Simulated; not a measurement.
# H2 (hydrogen): HF/3-21G

Aim: the vertical electron affinity of H2 (hydrogen) at HF/3-21G, from 2 runs. 

Program for the calculation: unnamed code.

23 further runs of the same task are left out: 23 set aside as unsound or not needed.

## (1) The structure to begin with

H2: 2 atoms, total charge 0, spin state singlet. SMILES: `[H][H]`. The coordinates come from a PBE0-D4/def2-TZVP relaxation.

Bond lengths: H1–H2 0.746 Å.

## (2) A single-point energy at HF/3-21G

Input file in.yaml:

```yaml
crystal:
  periodic: [false, false, false]
  atoms:
    - symbol: H
      position_ang: [0.319300, -0.099200, 0.165500]
    - symbol: H
      position_ang: [-0.319300, 0.099200, -0.165500]
basis:
  gaussian: {orbitals: 3-21G.json}
hamiltonian: {xc: hf}
accuracy: high
```

The basis set 3-21G is read from a file made from the Basis Set Exchange's data (not shown).

On the command line:

```sh
$ dft run in.yaml --threads 1 --pin off --max-ram 2610MiB --events-out events.jsonl --progress --plain --runs-dir runs
```

The log of the run:

```text
Warning: RAYON_NUM_THREADS=1 ignored (pool sized by the plan → 1); use --threads N
Functional definition: HF
  name "HF"
  exchange = exact_x
  correlation = 0
42 factors; integrals over basis functions are off by at most 3.2e-8 eV
mean field evaluation 1: about -30.5246 eV, gradient 3.5e0 eV
mean field evaluation 2: about -30.5129 eV, gradient 3.4e0 eV
mean field evaluation 4: about -30.5549 eV, gradient 4.0e-4 eV
mean field evaluation 8: about -30.5548 eV, gradient 2.5e-9 eV
mean field -30.55477783 eV, -1.1228673743 hartree, gradient 3.6e-10 eV, S^2 0.000000; 0 other end points of the search recorded, 0 dependent functions left out
reference -30.55477783 eV, -1.1228673743 hartree; 1, 1 occupied and 3, 3 virtual orbitals, 42 factors
Total energy: -30.55477783 eV, -1.1228673743 hartree
```

Wall time 0.04 s (1 thread of Arm Neoverse V1, shared host).

## (3) The doublet anion at the same level

Changes to in.yaml since step 2:

```diff
@@ -9,3 +9,5 @@
   gaussian: {orbitals: 3-21G.json}
+magnetization: {spin_polarized: true, initial_magnetization: 1}
+total_charge: -1
+accuracy: high
 hamiltonian: {xc: hf}
-accuracy: high
```

The basis set 3-21G is read from a file made from the Basis Set Exchange's data (not shown).

On the command line:

```sh
$ dft run in.yaml --threads 1 --pin off --max-ram 2610MiB --events-out events.jsonl --progress --plain --runs-dir runs
```

The log of the run:

```text
Warning: RAYON_NUM_THREADS=1 ignored (pool sized by the plan → 1); use --threads N
[... 4 set-up lines as earlier in the session ...]
42 factors; integrals over basis functions are off by at most 3.2e-8 eV
mean field evaluation 1: about -23.4345 eV, gradient 4.2e0 eV
mean field evaluation 2: about -23.4496 eV, gradient 4.2e0 eV
mean field evaluation 4: about -23.5922 eV, gradient 3.9e-1 eV
mean field evaluation 8: about -23.5937 eV, gradient 5.0e-4 eV
mean field -23.59372936 eV, -0.8670535615 hartree, gradient 9.4e-8 eV, S^2 0.750228; 0 other end points of the search recorded, 0 dependent functions left out
reference -23.59372936 eV, -0.8670535615 hartree; 2, 1 occupied and 2, 3 virtual orbitals, 42 factors
Total energy: -23.59372936 eV, -0.8670535615 hartree
```

Run time: 0.04 s. Hardware: 1 thread of Arm Neoverse V1, shared host.

## (4) Outcome

Level: HF/3-21G.

```
                                         quantity        value
                         singlet H2: total energy  -1.12287 Eh
                      doublet anion: total energy  -0.86705 Eh
                              doublet anion: ⟨S²⟩        0.750
vertical electron affinity (to the doublet anion)    -6.961 eV
```

What this shows: The anion lies 6.96 eV (672 kJ/mol) above the neutral: the electron isn't bound at this level, and such a value depends on the basis. Without diffuse functions anions come out too high. Hartree–Fock misses the correlation that binds many anions.
